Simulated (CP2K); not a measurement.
# Si2H2Cl2OF (SMILES F[Si](Cl)(Cl)O[SiH2]) at GFN2-xTB, part 2 of 2

CP2K 2026.2. The steps go on from the part before.

### 3 The distorted shape, same level

mol.inp

```
&GLOBAL
 PROJECT_NAME mol
 RUN_TYPE ENERGY
 PRINT_LEVEL MEDIUM
&END

&FORCE_EVAL
 METHOD QS
 &DFT
  CHARGE 0
  MULTIPLICITY 2
  UKS T
  &QS
   METHOD XTB
   EPS_DEFAULT 1.0E-10
   &XTB
    GFN_TYPE TBLITE
    &TBLITE
     METHOD GFN2
    &END
    CHECK_ATOMIC_CHARGES F
   &END
  &END
  &POISSON
   PERIODIC NONE
   POISSON_SOLVER ANALYTIC
  &END
  &SCF
   SCF_GUESS ATOMIC
   EPS_SCF 1.0E-06
   MAX_SCF 150
   ADDED_MOS 4
   &DIAGONALIZATION
    ALGORITHM STANDARD
   &END
   &MIXING
    METHOD DIRECT_P_MIXING
    ALPHA 0.4
   &END
  &END
  &PRINT
   &MOMENTS
    PERIODIC F
    REFERENCE COM
    MAX_MOMENT 1
   &END
   &MO ON
    ENERGIES T
    OCCUPATION_NUMBERS T
    NDIGITS 6
    &EACH
     QS_SCF 0
    &END
    ADD_LAST NUMERIC
   &END
   &HIRSHFELD OFF
   &END
  &END
 &END
 &SUBSYS
  &CELL
   ABC [angstrom] 12.9 13.2 15.1
   PERIODIC NONE
  &END
  &COORD
   UNIT bohr
   F     -1.3831435     2.0465696    -3.2847390
   Si    -0.0537797    -0.5855902    -2.3167551
   Cl    -1.0108126    -3.4955417    -4.2694582
   Cl     4.0222839     0.0554994    -3.1149792
   O     -0.4614673    -0.6544821     0.7667318
   Si    -0.8750604     1.0555575     3.2088400
   H     -0.9330447    -0.8389987     5.4622288
   H      1.4132865     2.4586055     3.5141026
  &END
  &TOPOLOGY
   &CENTER_COORDINATES
   &END
  &END
 &END
&END
```

Command:

```sh
$ OMP_NUM_THREADS=1 cp2k.psmp -i mol.inp > mol.out 2>&1
```

The program printed:

```text
CP2K| version string:                                       CP2K version 2026.2
 CP2K| Input file name                                                   mol.inp

 GLOBAL| Basis set file name                                           BASIS_SET
 GLOBAL| Potential file name                                           POTENTIAL
 GLOBAL| Coordinate file name                                      __STD_INPUT__
 GLOBAL| Method name                                                        CP2K
 GLOBAL| Project name                                                        mol
 GLOBAL| Run type                                                         ENERGY
 GLOBAL| FFT library                                                       FFTW3
 GLOBAL| Diagonalization library                                       ScaLAPACK
 GLOBAL| Global print level                                               MEDIUM
 GLOBAL| Total number of message passing processes                             1
 GLOBAL| Number of threads for this process                                    1
 GLOBAL| CPU model name           Intel(R) Xeon(R) Platinum 8259CL CPU @ 2.50GHz

 CELL| Volume [angstrom^3]:                                          2571.228000
 CELL| Vector a [angstrom]:      12.900     0.000     0.000   |a| =    12.900000
 CELL| Vector b [angstrom]:       0.000    13.200     0.000   |b| =    13.200000
 CELL| Vector c [angstrom]:       0.000     0.000    15.100   |c| =    15.100000
 CELL| Angle (b,c), alpha [degree]:                                    90.000000
 CELL| Angle (a,c), beta  [degree]:                                    90.000000
 CELL| Angle (a,b), gamma [degree]:                                    90.000000
 CELL| Numerically orthorhombic:                                             YES
 CELL| Periodicity                                                          NONE

 GENERATE|  Preliminary Number of Bonds generated:                             0
 GENERATE|  Achieved consistency in connectivity generation.

                  #####   #####        #     #   #     #       #
                 #     # #     #      #    ##### #     #   # #####  ####
                 #     # #           #       #   ###   #       #   #    #
                 #     #  #####     #        #   #  #  #   #   #   ######
                 #   # #       #   #         #   #   # #   #   #   #
                 #    #  #     #  #          #   #  #  # # #   #    #   #
                  #### #  #####  #           #   ###   ##  #   #     ###

                                   GFN2-xTB
                                 Version 0.0

 xTB| Parameter file                                             xTB1_parameters
 xTB| Basis expansion STO-NG                                                   6
 xTB| Basis expansion STO-NG for Hydrogen                                      4
 xTB| Repulsive pair potential accuracy                               0.1000E-09
 xTB| Repulsive enhancement factor                                      0.000000
 xTB| Halogen interaction potential                                            T
 xTB| Halogen interaction potential cutoff radius                         20.000
 xTB| Nonbonded interactions                                                   F
 xTB| vdW potential type:                                              DFTD3(BJ)
 xTB| D3 Dispersion: Parameter                                         dftd3.dat
 xTB| Huckel constants ks kp kd                        1.850     2.250     2.000
 xTB| Huckel constants ksp k2sh                                  2.080     2.850
 xTB| Mataga-Nishimoto exponent                                            2.000
 xTB| Repulsion potential exponent                                         1.500
 xTB| Coordination number scaling kcn(s) kcn(p) kc     0.006    -0.003    -0.005
 xTB| Electronegativity scaling                                           -0.007
 xTB| Halogen potential scaling kxr kx2                          1.300     0.440
 xTB| SCC mixer:                                                       AUTO
 xTB| tblite accuracy:                                                 1.000E+00
 xTB| tblite SCC mixer damping:                                            0.400
 xTB| tblite SCC mixer iterations:                                           250
 xTB| tblite SCC mixer memory:                                               250
 xTB| tblite SCC mixer solver:                                         GVD
 xTB| tblite SCC mixer omega0:                                         1.000E-02
 xTB| tblite SCC mixer min weight:                                     1.000E+00
 xTB| tblite SCC mixer max weight:                                     1.000E+05
 xTB| tblite SCC mixer weight factor:                                  1.000E-02

 ATOMIC KIND INFORMATION

  1. Atomic kind: F                                     Number of atoms:       1

     Orbital Basis Set                                                 F _STO-4G

       Number of orbital shell sets:                                           2
       Number of orbital shells:                                               2
       Number of primitive Cartesian functions:                                8
       Number of Cartesian basis functions:                                    4
       Number of spherical basis functions:                                    4
       Norm type:                                                              3

     AE Potential information for                                       Fluorine
       Gaussian exponent of the core charge distribution:               3.858025
       Electronic configuration (s p d ...):                       2   5   0   0

[... 134 lines left out ...]
 Number of orbital functions:                                                 46
 Number of independent orbital functions:                                     46

 SCF WAVEFUNCTION OPTIMIZATION

  Step     Update method      Time    Convergence         Total energy    Change
  ------------------------------------------------------------------------------
     1 TBLite/Diag 0.40E+00    0.0     0.82103734       -15.1166522919 -1.51E+01
     2 TBLite/Diag 0.40E+00    0.0     0.87007034       -19.7994650279 -4.68E+00
     3 TBLite/Diag 0.40E+00    0.0     0.22314453       -22.0209059474 -2.22E+00
     4 TBLite/Diag 0.40E+00    0.0     0.12030996       -22.4487292083 -4.28E-01
     5 TBLite/Diag 0.40E+00    0.0     0.03062682       -22.4993435157 -5.06E-02
     6 TBLite/Diag 0.40E+00    0.0     0.01456211       -22.5174373534 -1.81E-02
     7 TBLite/Diag 0.40E+00    0.0     0.04746153       -22.5467728917 -2.93E-02
     8 TBLite/Diag 0.40E+00    0.0     0.00815968       -22.5456423126  1.13E-03
     9 TBLite/Diag 0.40E+00    0.0     0.00382415       -22.5464687491 -8.26E-04
    10 TBLite/Diag 0.40E+00    0.0     0.00477050       -22.5468459842 -3.77E-04
    11 TBLite/Diag 0.40E+00    0.0     0.00183130       -22.5468466972 -7.13E-07
    12 TBLite/Diag 0.40E+00    0.0     0.00172884       -22.5468541212 -7.42E-06
    13 TBLite/Diag 0.40E+00    0.0     0.00103758       -22.5468645553 -1.04E-05
    14 TBLite/Diag 0.40E+00    0.0     0.00055846       -22.5468638052  7.50E-07
    15 TBLite/Diag 0.40E+00    0.0     0.00017092       -22.5468650067 -1.20E-06
    16 TBLite/Diag 0.40E+00    0.0     0.00030345       -22.5468654632 -4.57E-07
    17 TBLite/Diag 0.40E+00    0.0     0.00015183       -22.5468655074 -4.42E-08
    18 TBLite/Diag 0.40E+00    0.0     0.00004090       -22.5468655599 -5.25E-08
    19 TBLite/Diag 0.40E+00    0.0     0.00003130       -22.5468655695 -9.61E-09
    20 TBLite/Diag 0.40E+00    0.0     0.00000467       -22.5468655697 -1.51E-10
    21 TBLite/Diag 0.40E+00    0.0     0.00000138       -22.5468655697 -5.56E-12
    22 TBLite/Diag 0.40E+00    0.0     0.00000036       -22.5468655697 -3.32E-12

  *** SCF run converged in    22 steps ***

  Core Hamiltonian energy:                                    -22.66058937816092
  Repulsive potential energy:                                   0.06982938144800
  Electrostatic energy:                                         0.05827625280340
  Self-consistent dispersion energy:                           -0.00824675459223
  Non-self consistent dispersion energy:                        0.00000998051502
  Correction for halogen bonding:                               0.00000000000000
  Electronic entropic energy:                                  -0.00000019572401
  Fermi energy:                                                -0.31105994786737

  Total energy:                                               -22.54686556967636
  Total energy (extrapolated to T->0):                        -22.54686547181435

 MULLIKEN POPULATION ANALYSIS

 # Atom  Element  Kind  Atomic population (alpha,beta)   Net charge  Spin moment
      1   F          1           3.619894     3.619560    -0.239454     0.000333
      2   Si         2           1.674535     1.665146     0.660319     0.009388
      6   Si         2           2.241221     1.312130     0.446649     0.929091
[... 4 lines of this table left out ...]
      8   H          5           0.533231     0.510782    -0.044013     0.022449
 # Total charge and spin        18.999992    18.000008    -0.000000

 TB_DIPOLE| Dipole type                                             non-periodic
 TB_DIPOLE| Ref. Point [Bohr]      11.15865018      12.51093893      11.97786280
 TB_DIPOLE| Moment [a.u.]          -0.98445296       0.02051806       0.99355431
 TB_DIPOLE| Moment [Debye]         -2.50222959       0.05215171       2.52536292
 TB_DIPOLE| Derivative [a.u.]       0.00000000       0.00000000       0.00000000

 MO| ALPHA EIGENVALUES AND OCCUPATION NUMBERS
 MO|
 MO|  Index      Eigenvalue [a.u.]        Eigenvalue [eV]             Occupation
 MO|      1              -1.090452             -29.672709               1.000000
 MO|      2              -1.045828             -28.458432               1.000000
 MO|      3              -0.875057             -23.811508               1.000000
[... 42 lines of this table left out ...]
 MO|     46               0.987297              26.865728               0.000000
 MO| Sum:                                                              18.999992
 MO| E(Fermi):           -0.311060 a.u.         -8.464372 eV

 MO| BETA EIGENVALUES AND OCCUPATION NUMBERS
 MO|
 MO|  Index      Eigenvalue [a.u.]        Eigenvalue [eV]             Occupation
 MO|      1              -1.090460             -29.672913               1.000000
 MO|      2              -1.045777             -28.457039               1.000000
 MO|      3              -0.874915             -23.807660               1.000000
[... 18 lines of this table left out ...]
 MO|     22              -0.181494              -4.938690               0.000000
 MO| Sum:                                                              18.000008
 MO| E(Fermi):           -0.311060 a.u.         -8.464372 eV

 ENERGY| Total FORCE_EVAL ( QS ) energy [hartree]            -22.546865569676356

 MEMORY| Estimated peak process memory [MiB]                                 189

 -------------------------------------------------------------------------------
 ----                             MULTIGRID INFO                            ----
 -------------------------------------------------------------------------------
 total grid count     :          1722              cutoff [a.u.]            1.00

 -------------------------------------------------------------------------------
 -                                                                             -
 -                                T I M I N G                                  -
 -                                                                             -
 -------------------------------------------------------------------------------
 SUBROUTINE                       CALLS  ASD         SELF TIME        TOTAL TIME
                                MAXIMUM       AVERAGE  MAXIMUM  AVERAGE  MAXIMUM
 CP2K                                 1  1.0    0.006    0.006    0.220    0.220
 qs_energies                          1  2.0    0.000    0.000    0.207    0.207
 scf_env_do_scf                       1  3.0    0.000    0.000    0.198    0.198
 scf_env_do_scf_inner_loop           22  4.0    0.015    0.015    0.197    0.197
 qs_scf_new_mos                      22  5.0    0.001    0.001    0.149    0.149
 calculate_dm_sparse                 46  6.0    0.000    0.000    0.062    0.062
 cp_dbcsr_plus_fm_fm_t               46  7.0    0.001    0.001    0.062    0.062
 dbcsr_multiply_generic              46  8.0    0.002    0.002    0.044    0.044
 eigensolver                         45  6.0    0.003    0.003    0.042    0.042
 copy_dbcsr_to_fm                    88  6.5    0.001    0.001    0.034    0.034
 cp_fm_syevd                         45  7.0    0.000    0.000    0.032    0.032
 dbcsr_complete_redistribute        179  8.2    0.013    0.013    0.030    0.030
 qs_diis_b_step                      21  6.0    0.001    0.001    0.026    0.026
 qs_ks_update_qs_env                 22  5.0    0.000    0.000    0.026    0.026
 make_m2s                            92  9.0    0.001    0.001    0.025    0.025
 -------------------------------------------------------------------------------

 -------------------------------------------------------------------------------
```

It took 1.4 s on 1 thread of Intel Xeon Platinum 8259CL at 2.50GHz (Skylake/Cascade Lake), shared host; peak memory 0.19 GiB.

### 4 What came out

This closing draws on all 2 parts.

Level: GFN2-xTB.

| quantity | value |
| --- | --- |
| first shape: total energy | -22.55666 Eh |
| first shape: dipole moment (from atomic charges alone) | 3.94 D |
| first shape: HOMO energy (highest over α and β) | -8.88 eV |
| first shape: LUMO energy (lowest over α and β) | -8.25 eV |
| distorted shape: total energy | -22.54687 Eh |
| distorted shape: dipole moment (from atomic charges alone) | 3.56 D |
| distorted shape: HOMO energy (highest over α and β) | -8.77 eV |
| distorted shape: LUMO energy (lowest over α and β) | -8.16 eV |
| energy change with the atoms displaced | 0.267 eV |

What this shows: With the atoms displaced the energy rises by 0.27 eV (6.1 kcal/mol). The first shape isn't relaxed at this level, so the change isn't measured from a minimum. The dipole (first shape) comes from point charges on the atoms alone, without atomic dipoles, so it is partial. The dipole (distorted shape) comes from point charges on the atoms alone, without atomic dipoles, so it is partial.
